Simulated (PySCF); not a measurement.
# CH10BN3Si2: runs on many settings, part 2 of 2

PySCF 2.14.0. Atoms count from 0.

## 5. Ultraviolet spectrum: PBE0/def2-SVPD

The job: settings as JSON, then the geometry in Å.

```
{"job": {"kind": "uv", "xc": "PBE0", "basis": "def2-SVPD", "nstates": 25, "ntriplets": 5, "tda": false, "grid": 3}, "charge": 0, "multiplicity": 1}
N      1.062463     0.074303     3.072971
C      0.948449     0.279808     1.947892
B      0.804085     0.585789     0.432529
N      1.924008    -0.425633    -0.306398
N     -0.520914     0.160508    -0.160825
Si    -1.344564    -1.211861     0.503894
Si    -1.289927     1.206303    -1.306428
H      1.136574     1.695710     0.166378
H      2.868546    -0.262230     0.029613
H      1.861457    -0.264659    -1.306733
H      1.625287    -1.374758    -0.096751
H     -2.188633    -0.894349     1.656123
H     -0.306383    -2.188211     0.894893
H     -2.137574    -1.808316    -0.573827
H     -0.231419     1.764522    -2.162797
H     -2.041082     2.294379    -0.671480
H     -2.177370     0.380725    -2.128964
```

Method: TDDFT PBE0/def2-SVPD, vertical, gas phase, core orbitals frozen in the response.

The program printed:

```text
coarse grid: 14808 points
cycle   1  E = -811.2577706977  dE =  4.868e-01  |g| = 5.426e-01  |ddm| = 7.048e+00
cycle   2  E = -811.1538210134  dE =  1.039e-01  |g| = 8.778e-01  |ddm| = 2.376e+00
cycle   3  E = -811.3301174921  dE = -1.763e-01  |g| = 1.209e-01  |ddm| = 1.460e+00
cycle   4  E = -811.3319601483  dE = -1.843e-03  |g| = 8.398e-02  |ddm| = 2.255e-01
cycle   5  E = -811.3334795398  dE = -1.519e-03  |g| = 1.981e-02  |ddm| = 1.124e-01
cycle   6  E = -811.3335753507  dE = -9.581e-05  |g| = 2.563e-03  |ddm| = 3.470e-02
cycle   7  E = -811.3335770096  dE = -1.659e-06  |g| = 9.394e-04  |ddm| = 6.641e-03
final grid: 206312 points
cycle   8  E = -811.4244674617  dE = -4.853e-05  |g| = 7.849e-03  |ddm| = 1.869e-01
cycle   9  E = -811.4244529774  dE =  1.448e-05  |g| = 1.130e-02  |ddm| = 2.825e-02
cycle  10  E = -811.4244814135  dE = -2.844e-05  |g| = 1.316e-03  |ddm| = 1.536e-02
cycle  11  E = -811.4244817702  dE = -3.566e-07  |g| = 4.610e-04  |ddm| = 2.317e-03
cycle  12  E = -811.4244818032  dE = -3.302e-08  |g| = 2.520e-04  |ddm| = 6.646e-04
cycle  13  E = -811.4244818168  dE = -1.364e-08  |g| = 6.424e-05  |ddm| = 3.257e-04
cycle  14  E = -811.4244818177  dE = -9.161e-10  |g| = 1.115e-05  |ddm| = 1.140e-04
converged SCF energy = -811.4244818177

Static polarisability (au): isotropic 99.181, principal 88.513 97.995 111.034

Singlet excitations
state   eV       nm        f      main configurations
  1   5.4811    226.2   0.01108   H->L 0.95
  2   6.1779    200.7   0.01857   H->L+1 0.91
  3   6.5598    189.0   0.01311   H->L+2 0.89
  4   6.7787    182.9   0.01604   H->L+3 0.82
  5   7.0036    177.0   0.00837   H-1->L 0.82
  6   7.0772    175.2   0.01847   H->L+4 0.80, H->L+7 0.11
  7   7.2188    171.8   0.02129   H->L+7 0.30, H->L+6 0.25, H->L+5 0.16
  8   7.2777    170.4   0.00227   H->L+5 0.43, H->L+7 0.36
  9   7.3219    169.3   0.01055   H->L+6 0.56, H->L+5 0.18, H->L+7 0.17
 10   7.3661    168.3   0.00207   H-2->L 0.41, H->L+5 0.11, H-1->L+1 0.09
 11   7.4580    166.2   0.01247   H-1->L+1 0.45, H-2->L 0.23
 12   7.5528    164.2   0.02495   H->L+8 0.81
 13   7.6141    162.8   0.00579   H-3->L 0.79, H-2->L 0.09
 14   7.7834    159.3   0.00684   H-4->L 0.44, H-2->L+1 0.20
 15   7.8819    157.3   0.02383   H-5->L 0.70
 16   7.9071    156.8   0.01833   H->L+9 0.89
 17   7.9532    155.9   0.00974   H-4->L 0.39, H-1->L+2 0.24, H-2->L+1 0.10
 18   8.0617    153.8   0.00257   H-6->L 0.29, H-5->L 0.15, H-2->L+2 0.09
 19   8.1507    152.1   0.00949   H-6->L 0.42, H-2->L+1 0.09, H-1->L+1 0.08
 20   8.2202    150.8   0.00304   H-3->L+1 0.29, H-2->L+1 0.16, H-5->L+1 0.11
 21   8.2816    149.7   0.01628   H->L+10 0.47, H->L+11 0.32
 22   8.3118    149.2   0.02948   H-4->L+1 0.25, H-3->L+1 0.23
 23   8.3826    147.9   0.01557   H-7->L 0.59, H-5->L+1 0.10
 24   8.4317    147.0   0.01976   H->L+11 0.25, H->L+12 0.19, H->L+10 0.14
 25   8.4453    146.8   0.04166   H->L+10 0.19, H->L+11 0.18, H-1->L+3 0.15

Triplet excitations (Tamm-Dancoff, eV): 5.3307 5.8195 6.1180 6.2874 6.5360
```

It took 98 s on 1 thread of Intel Xeon Platinum 8259CL at 2.50GHz, shared host; peak memory 0.96 GiB.

This run: HOMO -7.24 eV, LUMO -0.66 eV; lowest singlet 5.48 eV.

## 6. TDDFT and polarisability: HSE06/pcSseg-1

Same as in step 5 but for these lines:

```diff
@@ -1,2 +1,2 @@
-{"job": {"kind": "uv", "xc": "PBE0", "basis": "def2-SVPD", "nstates": 25, "ntriplets": 5, "tda": false, "grid": 3}, "charge": 0, "multiplicity": 1}
+{"job": {"kind": "uv", "xc": "HSE06", "basis": "pcSseg-1", "nstates": 25, "ntriplets": 5, "tda": false, "grid": 3, "scf": {"level_shift": 0.2}}, "charge": 0, "multiplicity": 1}
 N      1.062463     0.074303     3.072971
```

Method: TDDFT HSE06/pcSseg-1, vertical, gas phase, core orbitals frozen in the response.

The program printed:

```text
final grid: 206312 points
cycle   1  E = -811.6655727338  dE =  5.351e-01  |g| = 6.224e-01  |ddm| = 3.585e+00
cycle   2  E = -811.6579398091  dE =  7.633e-03  |g| = 7.384e-01  |ddm| = 1.017e+00
cycle   3  E = -811.7623172211  dE = -1.044e-01  |g| = 1.433e-01  |ddm| = 3.360e-01
cycle   4  E = -811.7668059342  dE = -4.489e-03  |g| = 5.336e-02  |ddm| = 1.417e-01
cycle   5  E = -811.7674599976  dE = -6.541e-04  |g| = 1.197e-02  |ddm| = 4.614e-02
cycle   6  E = -811.7674839173  dE = -2.392e-05  |g| = 6.891e-03  |ddm| = 1.293e-02
cycle   7  E = -811.7674932067  dE = -9.289e-06  |g| = 2.096e-03  |ddm| = 5.011e-03
cycle   8  E = -811.7674941855  dE = -9.787e-07  |g| = 4.498e-04  |ddm| = 1.724e-03
cycle   9  E = -811.7674942427  dE = -5.723e-08  |g| = 8.845e-05  |ddm| = 5.331e-04
cycle  10  E = -811.7674942462  dE = -3.505e-09  |g| = 2.419e-05  |ddm| = 1.733e-04
cycle  11  E = -811.7674942466  dE = -4.134e-10  |g| = 9.861e-06  |ddm| = 6.495e-05
level shift removed, Fock matrix diagonalised once more
converged SCF energy = -811.7674942466

Static polarisability (au): isotropic 88.148, principal 78.318 87.137 98.989

Singlet excitations
state   eV       nm        f      main configurations
  1   5.6339    220.1   0.01260   H->L 0.95
  2   6.2760    197.6   0.02398   H->L+1 0.92
  3   6.9113    179.4   0.00782   H->L+2 0.63, H->L+3 0.31
  4   6.9935    177.3   0.01030   H->L+3 0.58, H->L+2 0.31
  5   7.1476    173.5   0.00728   H-1->L 0.65, H-1->L+1 0.11
  6   7.2424    171.2   0.00594   H->L+4 0.88
  7   7.4254    167.0   0.00742   H-1->L+1 0.34, H-2->L 0.23, H-1->L 0.17
  8   7.5169    164.9   0.01874   H-2->L 0.52, H-1->L+1 0.30
  9   7.6705    161.6   0.02732   H->L+6 0.88
 10   7.8059    158.8   0.00903   H-3->L 0.57, H->L+5 0.33
 11   7.8105    158.7   0.04119   H->L+5 0.57, H-3->L 0.30
 12   7.8869    157.2   0.00544   H-4->L 0.38, H-2->L+1 0.25, H->L+7 0.08
 13   7.9545    155.9   0.00601   H->L+7 0.82
 14   8.0499    154.0   0.00920   H-5->L 0.55, H-4->L 0.15
 15   8.1264    152.6   0.02147   H-4->L 0.23, H-5->L 0.20, H-1->L+3 0.10
 16   8.2335    150.6   0.00569   H-4->L+1 0.23, H-6->L 0.22, H-5->L 0.11
 17   8.2984    149.4   0.02388   H-6->L 0.45, H-4->L+1 0.23, H->L+8 0.10
 18   8.3069    149.3   0.03741   H->L+8 0.77
 19   8.4163    147.3   0.00509   H-2->L+3 0.20, H-3->L+1 0.17, H-6->L 0.10
 20   8.4346    147.0   0.00743   H->L+9 0.75
 21   8.4909    146.0   0.01047   H-3->L+1 0.30, H-4->L+1 0.23, H-2->L+3 0.09
 22   8.5529    145.0   0.01833   H-7->L 0.53, H-5->L+1 0.23, H-3->L+1 0.10
 23   8.5897    144.3   0.00354   H-1->L+2 0.74, H-1->L+3 0.13
 24   8.6559    143.2   0.03072   H->L+10 0.26, H-7->L 0.24, H-5->L+1 0.19
 25   8.6662    143.1   0.05288   H->L+10 0.66, H-1->L+3 0.09

Triplet excitations (Tamm-Dancoff, eV): 5.4402 5.9132 6.1622 6.5689 6.6142
```

It took 1.8 min on 1 thread of Intel Xeon Platinum 8259CL at 2.50GHz, shared host; peak memory 1 GiB.

This run: HOMO -6.83 eV, LUMO -0.71 eV; lowest singlet 5.63 eV.

## 7. Run by run: electronic excitations

Excitations and ground-state properties, with basis size and wall time:

| run | lowest singlet (eV) | brightest (eV) | f | gap (eV) | α (Å³) | μ (D) | functions | time |
| --- | --- | --- | --- | --- | --- | --- | --- | --- |
| B97-2/pcseg-1 | 5.68 | 6.29 | 0.028 | 6.67 | 12.59 | 6.30 | 156 | 1.7 min |
| PBE0/def2-SVPD | 5.48 | 8.45 | 0.042 | 6.57 | 14.70 | 6.19 | 228 | 98 s |
| HSE06/pcSseg-1 | 5.63 | 8.67 | 0.053 | 6.12 | 13.06 | 6.27 | 183 | 1.8 min |

## 8. What came out

What follows sums up all 2 parts.

```
                                                                 quantity                                               value
                                  13C shifts against TMS (PBE0/6-31++G**)                                           121.8 ppm
  1H shifts against TMS (PBE0/6-31++G**, means over atoms taken as alike)                                4.90, 3.15, 2.78 ppm
                                  15N shifts against NH3 (PBE0/6-31++G**)                               297.4, 42.8, 10.3 ppm
                             11B shifts against BF3·OEt2 (PBE0/6-31++G**)                                           -14.4 ppm
29Si shifts against TMS (PBE0/6-31++G**, means over atoms taken as alike)                                           -28.5 ppm
                         largest coupling of the table (LC-wPBE/pcSseg-0)  1J(Si,H) Si5–H11, -255.9 Hz (mean over like pairs)
                                           lowest singlet (B97-2/pcseg-1)                         5.68 eV (218 nm), f = 0.017
                                 brightest single state of those computed                         state 2, 6.29 eV, f = 0.028
                                              range of the lowest singlet                                     5.48 to 5.68 eV
```

**Reading.** Single values in the summary come from the first sound run of each kind (PBE0/6-31++G**; LC-wPBE/pcSseg-0; B97-2/pcseg-1), which need not be the best level. At PBE0/6-31++G**: The largest span, 455 ppm, is at N0, where the paramagnetic term is -353 ppm. Of the pairs tabulated at LC-wPBE/pcSseg-0, Si5–H11 (mean over like pairs) couples most strongly (-255.9 Hz; Fermi contact -256.6 Hz). Couplings across rotatable bonds belong to this one conformer; where others are populated, the observed values are averages. The lowest singlet, at 5.68 eV, is HOMO→LUMO 0.94 and is weak; of the 6 states computed, the strongest absorption comes from state 2 at 6.29 eV. The lowest singlet runs from 5.48 eV (PBE0/def2-SVPD) to 5.68 eV (B97-2/pcseg-1), while the orbital gap spans 6.12 to 6.67 eV. Some runs use the Tamm-Dancoff approximation and others full TDDFT, which shifts states apart from functional and basis. The lowest state need not be the same one in every run. The runs solved for a few states only, so the brightest column depends on that window. Couplings from bases without tight functions are rough.
